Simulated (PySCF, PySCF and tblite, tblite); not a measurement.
**C₅H₇N₃S: a path driven as rotation about a bond, and NMR exchange**

How fast is rotation about a bond in C₅H₇N₃S (`C=NCc1sncc1N`), and when do the exchanging lines merge?

Programs: PySCF 2.14.0 with density-fitted response routines of our own, and tblite 0.8.0. All values are computed, except where a source is named. Atoms count from 0 throughout.

## 1. The molecule as given

16 atoms, charge 0, multiplicity 1; geometry from: force field or distance geometry start.

Bonds of the start (Å): C0–H10 1.09, C0–H9 1.10, C0–N1 1.30, C2–C3 1.50, C2–H11 1.09, C2–H12 1.08, C3–C7 1.37, C3–S4 1.72, C6–C7 1.43, C6–H13 1.08, C7–N8 1.35, N1–C2 1.48, N5–C6 1.33, N8–H14 1.02, N8–H15 1.02, S4–N5 1.66.

## 2. GFN2-xTB relaxation, start minimum

Job settings and geometry (Å):

```
{"job": {"xc": "GFN2-xTB", "basis": "xTB", "kind": "relax"}, "charge": 0, "multiplicity": 1}
C      2.708200     1.166500    -0.263900
N      1.442600     0.887200    -0.329300
C      1.186800    -0.548300    -0.055700
C     -0.272600    -0.845200    -0.258800
S     -0.767000    -2.401800    -0.801900
N     -2.402700    -2.101400    -0.769000
C     -2.577500    -0.852900    -0.334500
C     -1.402400    -0.099000    -0.020900
N     -1.385100     1.171500     0.420700
H      3.027700     2.203400    -0.436900
H      3.485800     0.428400    -0.042300
H      1.447800    -0.791400     0.977100
H      1.781800    -1.162300    -0.720500
H     -3.594100    -0.509500    -0.243000
H     -0.502300     1.678000     0.313200
H     -2.184600     1.785600     0.252400
```

On the command line:

```sh
$ OMP_NUM_THREADS=1 python ens_run.py task.json out
```

One launch serves the whole session.

Log:

```text
step      E/eV     max force
  0    -713.66876    3.353
  1    -713.82222    2.798
  2    -713.88799    0.675
  3    -713.90363    0.380
  4    -713.91247    0.228
  5    -713.91881    0.216
  6    -713.92304    0.137
  7    -713.92667    0.137
  8    -713.92942    0.139
  9    -713.93194    0.158
 10    -713.93428    0.121
 11    -713.93687    0.126
 12    -713.93974    0.133
 13    -713.94256    0.160
 14    -713.94487    0.144
 15    -713.94678    0.106
 16    -713.94838    0.111
 17    -713.94955    0.109
 18    -713.95051    0.085
 19    -713.95150    0.077
 20    -713.95270    0.100
 21    -713.95411    0.111
 22    -713.95549    0.094
 23    -713.95688    0.107
 24    -713.95845    0.127
 25    -713.96026    0.129
 26    -713.96253    0.173
 27    -713.96526    0.175
 28    -713.96805    0.133
 29    -713.97052    0.100
 30    -713.97226    0.088
 31    -713.97335    0.075
 32    -713.97437    0.074
 33    -713.97560    0.096
 34    -713.97688    0.101
 35    -713.97811    0.139
 36    -713.97953    0.278
 37    -713.98146    0.219
 38    -713.98605    0.118
 39    -713.98772    0.091
 40    -713.98964    0.106
 41    -713.99135    0.131
 42    -713.99276    0.159
 43    -713.99573    0.184
 44    -713.99742    0.120
 45    -713.99978    0.081
 46    -714.00085    0.088
 47    -714.00411    0.166
 48    -714.00639    0.171
 49    -714.00905    0.182
 50    -714.01169    0.124
 51    -714.01334    0.342
 52    -714.01649    0.105
 53    -714.01794    0.086
 54    -714.01938    0.107
 55    -714.01981    0.087
 56    -714.02050    0.050
 57    -714.02085    0.046
 58    -714.02119    0.038
 59    -714.02154    0.048
 60    -714.02200    0.059
 61    -714.02254    0.058
 62    -714.02313    0.073
 63    -714.02355    0.044
 64    -714.02384    0.029
 65    -714.02399    0.031
 66    -714.02419    0.035
 67    -714.02440    0.037
 68    -714.02466    0.041
 69    -714.02498    0.042
 70    -714.02533    0.042
 71    -714.02563    0.041
 72    -714.02587    0.038
 73    -714.02609    0.038
 74    -714.02630    0.038
 75    -714.02656    0.045
 76    -714.02694    0.065
 77    -714.02737    0.042
 78    -714.02772    0.042
 79    -714.02797    0.075
 80    -714.02817    0.044
 81    -714.02842    0.070
 82    -714.02901    0.114
 83    -714.02963    0.119
 84    -714.03036    0.093
 85    -714.03110    0.062
 86    -714.03197    0.064
 87    -714.03293    0.083
 88    -714.03374    0.061
 89    -714.03426    0.056
 90    -714.03462    0.046
 91    -714.03490    0.046
 92    -714.03514    0.044
 93    -714.03534    0.033
 94    -714.03548    0.028
 95    -714.03558    0.029
 96    -714.03574    0.035
 97    -714.03596    0.036
 98    -714.03628    0.038
 99    -714.03660    0.032
100    -714.03683    0.029
101    -714.03697    0.028
102    -714.03707    0.028
103    -714.03714    0.016
104    -714.03719    0.016
105    -714.03722    0.015
106    -714.03727    0.017
107    -714.03731    0.014
108    -714.03733    0.012
109    -714.03735    0.010
110    -714.03736    0.007
111    -714.03737    0.005
112    -714.03737    0.006
113    -714.03738    0.003
114    -714.03738    0.003
115    -714.03738    0.003
116    -714.03738    0.003
117    -714.03738    0.003
118    -714.03738    0.005
119    -714.03739    0.005
120    -714.03739    0.005
121    -714.03739    0.005
122    -714.03740    0.004
123    -714.03740    0.003
```

The energy fell by 0.369 eV, and the atoms moved 0.48 Å (root mean square).

## 3. Relaxed scan, rotation

Job settings and geometry (Å):

```
{"job": {"xc": "GFN2-xTB", "basis": "xTB", "coordinate": [["t", [9, 0, 1, 2], 0.5], ["t", [10, 0, 1, 2], 0.5]], "kind": "drive"}, "charge": 0, "multiplicity": 1}
C      2.486878     1.096114    -0.621253
N      1.495189     0.800656     0.080201
C      1.182869    -0.576908     0.352389
C     -0.199291    -0.867193    -0.135980
S     -0.616886    -2.299935    -1.003496
N     -2.184267    -1.887098    -1.164224
C     -2.426640    -0.731860    -0.606881
C     -1.324924    -0.084155     0.006846
N     -1.381622     1.099730     0.711907
H      2.688200     2.139631    -0.815029
H      3.177894     0.365126    -1.053994
H      1.215794    -0.696528     1.443502
H      1.899434    -1.277781    -0.103179
H     -3.429561    -0.341417    -0.640829
H     -0.477074     1.540549     0.814425
H     -2.113591     1.730014     0.422129
```

Log:

```text
point  coordinate     E/eV
  0    103.000     -713.97160
  1    116.800     -713.78377
  2    130.800     -713.47205
  3    146.700     -713.07568
  4    164.200     -713.04835
  5    179.200     -713.05591
  6    194.300     -713.04329
  7    210.200     -713.07512
  8    227.200     -713.41649
  9    241.500     -713.71063
 10    255.500     -713.90546
 11    269.300     -713.97661
```

The highest point is number 6, 21.4 kcal/mol above the first.

## 4. Nudged elastic band, leg 1

The job, as its differences from that of step 3:

```diff
@@ -1,2 +1,2 @@
-{"job": {"xc": "GFN2-xTB", "basis": "xTB", "coordinate": [["t", [9, 0, 1, 2], 0.5], ["t", [10, 0, 1, 2], 0.5]], "kind": "drive"}, "charge": 0, "multiplicity": 1}
+{"job": {"xc": "GFN2-xTB", "basis": "xTB", "kind": "neb"}, "charge": 0, "multiplicity": 1}
 C      2.486878     1.096114    -0.621253
```

Log:

```text
image   E - E0 / eV
  0       0.0000
  1       0.0163
  2       0.1013
  3       0.2918
  4       0.9994
  5       0.1321
  6       0.0551
```

The run did not converge, so its numbers are no properties of the molecule.

## 5. Saddle search, leg 1

Job settings and geometry (Å):

```
{"job": {"xc": "GFN2-xTB", "basis": "xTB", "kind": "saddle"}, "charge": 0, "multiplicity": 1}
C      2.311386     1.327929    -0.419362
N      1.788091     0.266645    -0.086277
C      1.219217    -0.909398     0.371573
C     -0.236210    -1.039385     0.013365
S     -0.912391    -2.455951    -0.707761
N     -2.412173    -1.830080    -0.822829
C     -2.450571    -0.613879    -0.350845
C     -1.229359    -0.093202     0.144090
N     -1.080928     1.141139     0.750453
H      1.729817     2.208551    -0.738075
H      3.402061     1.466217    -0.447883
H      1.333281    -0.907344     1.464691
H      1.764180    -1.787685    -0.007448
H     -3.385339    -0.080434    -0.365232
H     -0.123477     1.458634     0.784863
H     -1.717585     1.848243     0.416675
```

Log:

```text
step      E/eV     max force
  0    -713.04835   0.1768
  1    -713.05436   0.1148
  2    -713.05646   0.1881
  3    -713.05505   0.2316
  4    -713.05516   0.1898
  5    -713.05689   0.0166
  6    -713.05697   0.0030
lowest wavenumbers (cm-1): -453.0 46.7 99.7 160.5 186.9 241.5
```

Point group C1; 1 imaginary mode, 453i cm⁻¹, carried by N1, C0. Steps downhill from it reached both ends.

At the saddle the angle C0–N1–C2 (178°) is nearly straight.

## 6. Shieldings, start: BP86/pcSseg-1

Job settings and geometry (Å):

```
{"job": {"kind": "nmr", "xc": "BP86", "basis": "pcSseg-1", "pop": false}, "charge": 0, "multiplicity": 1}
C      2.486878     1.096114    -0.621253
N      1.495189     0.800656     0.080201
C      1.182869    -0.576908     0.352389
C     -0.199291    -0.867193    -0.135980
S     -0.616886    -2.299935    -1.003496
N     -2.184267    -1.887098    -1.164224
C     -2.426640    -0.731860    -0.606881
C     -1.324924    -0.084155     0.006846
N     -1.381622     1.099730     0.711907
H      2.688200     2.139631    -0.815029
H      3.177894     0.365126    -1.053994
H      1.215794    -0.696528     1.443502
H      1.899434    -1.277781    -0.103179
H     -3.429561    -0.341417    -0.640829
H     -0.477074     1.540549     0.814425
H     -2.113591     1.730014     0.422129
```

Log:

```text
coarse grid: 14584 points
cycle   1  E = -756.9945287605  dE =  1.425e+00  |g| = 5.648e-01  |ddm| = 4.094e+00
cycle   2  E = -756.7870945157  dE =  2.074e-01  |g| = 1.071e+00  |ddm| = 1.794e+00
cycle   3  E = -757.0533486429  dE = -2.663e-01  |g| = 2.761e-01  |ddm| = 1.408e+00
cycle   4  E = -757.0720634730  dE = -1.871e-02  |g| = 9.020e-02  |ddm| = 3.540e-01
cycle   5  E = -757.0735900377  dE = -1.527e-03  |g| = 4.929e-02  |ddm| = 1.461e-01
cycle   6  E = -757.0741165600  dE = -5.265e-04  |g| = 2.066e-02  |ddm| = 5.678e-02
cycle   7  E = -757.0742073564  dE = -9.080e-05  |g| = 4.729e-03  |ddm| = 1.895e-02
cycle   8  E = -757.0742122443  dE = -4.888e-06  |g| = 9.051e-04  |ddm| = 4.931e-03
final grid: 138368 points
cycle   9  E = -757.1427255495  dE = -5.455e-05  |g| = 6.181e-03  |ddm| = 4.358e-02
cycle  10  E = -757.1427045804  dE =  2.097e-05  |g| = 1.143e-02  |ddm| = 1.475e-02
cycle  11  E = -757.1427325060  dE = -2.793e-05  |g| = 2.682e-03  |ddm| = 1.098e-02
cycle  12  E = -757.1427343013  dE = -1.795e-06  |g| = 5.439e-04  |ddm| = 2.532e-03
cycle  13  E = -757.1427343051  dE = -3.809e-09  |g| = 2.437e-04  |ddm| = 6.856e-04
cycle  14  E = -757.1427343156  dE = -1.050e-08  |g| = 1.339e-04  |ddm| = 3.265e-04
cycle  15  E = -757.1427343200  dE = -4.458e-09  |g| = 2.932e-05  |ddm| = 1.538e-04
cycle  16  E = -757.1427343202  dE = -1.896e-10  |g| = 9.107e-06  |ddm| = 3.825e-05
converged SCF energy = -757.1427343202

GIAO shielding tensors (ppm)
atom      isotropic    diamagn.    paramagn.     s11        s22        s33       span
  0 C       28.414     252.735    -224.320    -60.453     37.038    108.658    169.112
  1 N     -123.838     330.533    -454.371   -472.688   -164.661    265.835    738.523
  2 C      115.883     245.347    -129.464     92.538    103.956    151.157     58.619
  3 C       46.177     263.251    -217.074     -7.013     28.924    116.620    123.633
  4 S      122.919    1059.032    -936.113    -71.827    157.053    283.530    355.356
  5 N      -60.883     333.755    -394.638   -294.691   -110.669    222.712    517.402
  6 C       33.879     252.208    -218.329    -32.345     34.233     99.750    132.095
  7 C       35.695     250.284    -214.590    -23.309     14.902    115.492    138.801
  8 N      193.658     320.679    -127.022    158.629    194.015    228.328     69.699
  9 H       24.540      29.809      -5.269     22.648     24.119     26.853      4.204
 10 H       23.908      29.722      -5.814     21.165     24.115     26.445      5.280
 11 H       25.993      29.176      -3.182     23.871     24.512     29.595      5.724
 12 H       27.297      31.016      -3.719     22.636     28.645     30.610      7.974
 13 H       23.959      29.183      -5.224     20.832     25.207     25.838      5.005
 14 H       26.001      33.866      -7.865     16.626     26.674     34.703     18.077
 15 H       28.239      31.669      -3.430     21.520     26.733     36.465     14.945
```

It took 35 s on 1 thread of Arm Neoverse V2, shared host; peak memory 0.7 GiB.

This run: HOMO -4.96 eV, LUMO -1.93 eV; dipole 3.70 D.

## 7. Shieldings, saddle of leg 1: BP86/pcSseg-1

Job settings and geometry (Å):

```
{"job": {"kind": "nmr", "xc": "BP86", "basis": "pcSseg-1", "pop": false}, "charge": 0, "multiplicity": 1}
C      2.347787     1.297981    -0.475159
N      1.805523     0.277813    -0.056205
C      1.218317    -0.890590     0.395952
C     -0.232185    -1.019962     0.011457
S     -0.883571    -2.418743    -0.766513
N     -2.389932    -1.808768    -0.873867
C     -2.447911    -0.608234    -0.364891
C     -1.238680    -0.090149     0.162129
N     -1.117697     1.126112     0.810095
H      1.785683     2.124541    -0.939867
H      3.434574     1.459192    -0.409692
H      1.312300    -0.899283     1.491920
H      1.771175    -1.763157     0.018872
H     -3.390609    -0.087640    -0.369653
H     -0.174642     1.485435     0.832209
H     -1.800135     1.815453     0.533212
```

Log:

```text
coarse grid: 14584 points
cycle   1  E = -756.9479665960  dE =  1.508e+00  |g| = 5.806e-01  |ddm| = 4.141e+00
cycle   2  E = -756.7469129814  dE =  2.011e-01  |g| = 1.079e+00  |ddm| = 1.983e+00
cycle   3  E = -757.0118617564  dE = -2.649e-01  |g| = 2.589e-01  |ddm| = 1.504e+00
cycle   4  E = -757.0278324549  dE = -1.597e-02  |g| = 8.745e-02  |ddm| = 3.315e-01
cycle   5  E = -757.0292200120  dE = -1.388e-03  |g| = 5.055e-02  |ddm| = 1.472e-01
cycle   6  E = -757.0297935717  dE = -5.736e-04  |g| = 1.873e-02  |ddm| = 5.744e-02
cycle   7  E = -757.0298679597  dE = -7.439e-05  |g| = 4.836e-03  |ddm| = 1.866e-02
cycle   8  E = -757.0298729398  dE = -4.980e-06  |g| = 1.159e-03  |ddm| = 5.691e-03
final grid: 138368 points
cycle   9  E = -757.0975843500  dE = -4.838e-05  |g| = 5.771e-03  |ddm| = 4.043e-02
cycle  10  E = -757.0975687838  dE =  1.557e-05  |g| = 1.024e-02  |ddm| = 1.552e-02
cycle  11  E = -757.0975906402  dE = -2.186e-05  |g| = 2.078e-03  |ddm| = 1.087e-02
cycle  12  E = -757.0975917825  dE = -1.142e-06  |g| = 5.147e-04  |ddm| = 2.190e-03
cycle  13  E = -757.0975918335  dE = -5.103e-08  |g| = 2.406e-04  |ddm| = 6.800e-04
cycle  14  E = -757.0975918378  dE = -4.327e-09  |g| = 1.354e-04  |ddm| = 3.398e-04
cycle  15  E = -757.0975918422  dE = -4.418e-09  |g| = 2.776e-05  |ddm| = 1.497e-04
cycle  16  E = -757.0975918484  dE = -6.218e-09  |g| = 8.859e-06  |ddm| = 3.779e-05
cycle  17  E = -757.0975918485  dE = -2.069e-11  |g| = 1.744e-06  |ddm| = 1.007e-05
converged SCF energy = -757.0975918485

GIAO shielding tensors (ppm)
atom      isotropic    diamagn.    paramagn.     s11        s22        s33       span
  0 C       41.888     252.869    -210.981    -11.272     15.136    121.800    133.072
  1 N     -199.457     337.305    -536.762   -825.191   -117.842    344.663   1169.855
  2 C      132.242     242.548    -110.306    116.009    134.127    146.589     30.580
  3 C       38.397     264.295    -225.898    -11.759     11.492    115.457    127.217
  4 S      119.848    1059.011    -939.163    -76.764    156.858    279.449    356.213
  5 N      -55.887     333.271    -389.158   -291.408   -108.410    232.158    523.566
  6 C       33.952     252.180    -218.228    -32.152     35.454     98.555    130.707
  7 C       36.947     251.013    -214.067    -23.977     18.185    116.633    140.610
  8 N      199.926     320.891    -120.964    163.915    201.662    234.202     70.287
  9 H       22.363      32.068      -9.706     19.156     22.577     25.355      6.199
 10 H       22.410      26.839      -4.429     19.686     20.621     26.924      7.238
 11 H       24.936      27.516      -2.580     21.920     22.789     30.098      8.178
 12 H       25.052      26.985      -1.934     18.777     26.125     30.254     11.477
 13 H       23.910      29.471      -5.561     20.785     25.116     25.827      5.042
 14 H       28.149      35.734      -7.584     19.448     28.789     36.212     16.764
 15 H       28.303      32.395      -4.091     21.251     26.879     36.780     15.529
```

Wall time 36 s (1 thread of Arm Neoverse V2, shared host); peak memory 0.76 GiB.

Key values: HOMO -4.74 eV, LUMO -1.76 eV; dipole 3.68 D.

## 8. Shieldings, end: BP86/pcSseg-1

Job settings and geometry (Å):

```
{"job": {"kind": "nmr", "xc": "BP86", "basis": "pcSseg-1", "pop": false}, "charge": 0, "multiplicity": 1}
C      1.937933     0.917064    -1.033141
N      2.197692     0.257224    -0.003080
C      1.325860    -0.771580     0.506599
C     -0.043250    -0.855738    -0.081738
S     -0.523840    -2.069537    -1.216272
N     -2.033659    -1.484951    -1.386686
C     -2.215307    -0.424004    -0.648408
C     -1.106116    -0.000277     0.125341
N     -1.129707     1.054637     1.018402
H      1.041516     0.806723    -1.652003
H      2.655508     1.660713    -1.348074
H      1.260911    -0.600744     1.588436
H      1.856711    -1.717753     0.362540
H     -3.175113     0.063628    -0.666961
H     -0.228837     1.447991     1.243221
H     -1.835663     1.749603     0.832627
```

Log:

```text
coarse grid: 14584 points
cycle   1  E = -756.9919591854  dE =  1.416e+00  |g| = 5.614e-01  |ddm| = 4.108e+00
cycle   2  E = -756.8327394766  dE =  1.592e-01  |g| = 9.853e-01  |ddm| = 1.669e+00
cycle   3  E = -757.0511541443  dE = -2.184e-01  |g| = 2.648e-01  |ddm| = 1.240e+00
cycle   4  E = -757.0676527651  dE = -1.650e-02  |g| = 9.646e-02  |ddm| = 3.456e-01
cycle   5  E = -757.0696146094  dE = -1.962e-03  |g| = 4.269e-02  |ddm| = 1.454e-01
cycle   6  E = -757.0700142505  dE = -3.996e-04  |g| = 1.852e-02  |ddm| = 5.151e-02
cycle   7  E = -757.0700857962  dE = -7.155e-05  |g| = 5.010e-03  |ddm| = 1.715e-02
cycle   8  E = -757.0700909623  dE = -5.166e-06  |g| = 1.202e-03  |ddm| = 5.131e-03
final grid: 138368 points
cycle   9  E = -757.1387130403  dE = -6.092e-05  |g| = 6.391e-03  |ddm| = 5.251e-02
cycle  10  E = -757.1386890704  dE =  2.397e-05  |g| = 1.228e-02  |ddm| = 1.459e-02
cycle  11  E = -757.1387205276  dE = -3.146e-05  |g| = 2.794e-03  |ddm| = 1.029e-02
cycle  12  E = -757.1387222864  dE = -1.759e-06  |g| = 7.216e-04  |ddm| = 2.788e-03
cycle  13  E = -757.1387224307  dE = -1.442e-07  |g| = 3.217e-04  |ddm| = 1.081e-03
cycle  14  E = -757.1387224161  dE =  1.453e-08  |g| = 1.709e-04  |ddm| = 4.082e-04
cycle  15  E = -757.1387224232  dE = -7.069e-09  |g| = 2.564e-05  |ddm| = 1.750e-04
cycle  16  E = -757.1387224233  dE = -1.357e-10  |g| = 9.291e-06  |ddm| = 3.237e-05
converged SCF energy = -757.1387224233

GIAO shielding tensors (ppm)
atom      isotropic    diamagn.    paramagn.     s11        s22        s33       span
  0 C       29.118     256.620    -227.502    -68.977     25.134    131.198    200.175
  1 N     -138.544     326.597    -465.141   -522.975   -153.642    260.983    783.958
  2 C      124.828     244.568    -119.739    101.457    113.307    159.721     58.264
  3 C       46.514     266.290    -219.776    -10.849     30.649    119.742    130.591
  4 S      102.980    1059.490    -956.510    -94.713    148.424    255.229    349.942
  5 N      -69.340     332.822    -402.162   -313.888   -121.930    227.798    541.686
  6 C       34.047     252.498    -218.451    -32.997     35.661     99.478    132.475
  7 C       38.067     252.762    -214.695    -25.719     22.251    117.670    143.389
  8 N      199.939     320.372    -120.432    163.858    191.039    244.922     81.064
  9 H       24.199      32.954      -8.754     21.668     23.634     27.297      5.629
 10 H       24.253      28.710      -4.457     23.013     24.453     25.292      2.279
 11 H       26.058      30.220      -4.162     22.715     25.329     30.129      7.414
 12 H       26.486      28.944      -2.458     21.833     27.138     30.486      8.652
 13 H       23.797      29.874      -6.076     20.699     25.034     25.659      4.960
 14 H       28.536      35.052      -6.517     21.120     28.998     35.489     14.369
 15 H       28.216      32.214      -3.997     21.173     26.615     36.861     15.688
```

Run time: 36 s. Hardware: 1 thread of Arm Neoverse V2, shared host; peak memory 0.76 GiB.

This run: HOMO -5.27 eV, LUMO -1.71 eV; dipole 2.84 D.

(Continued in part 2 of 2.)
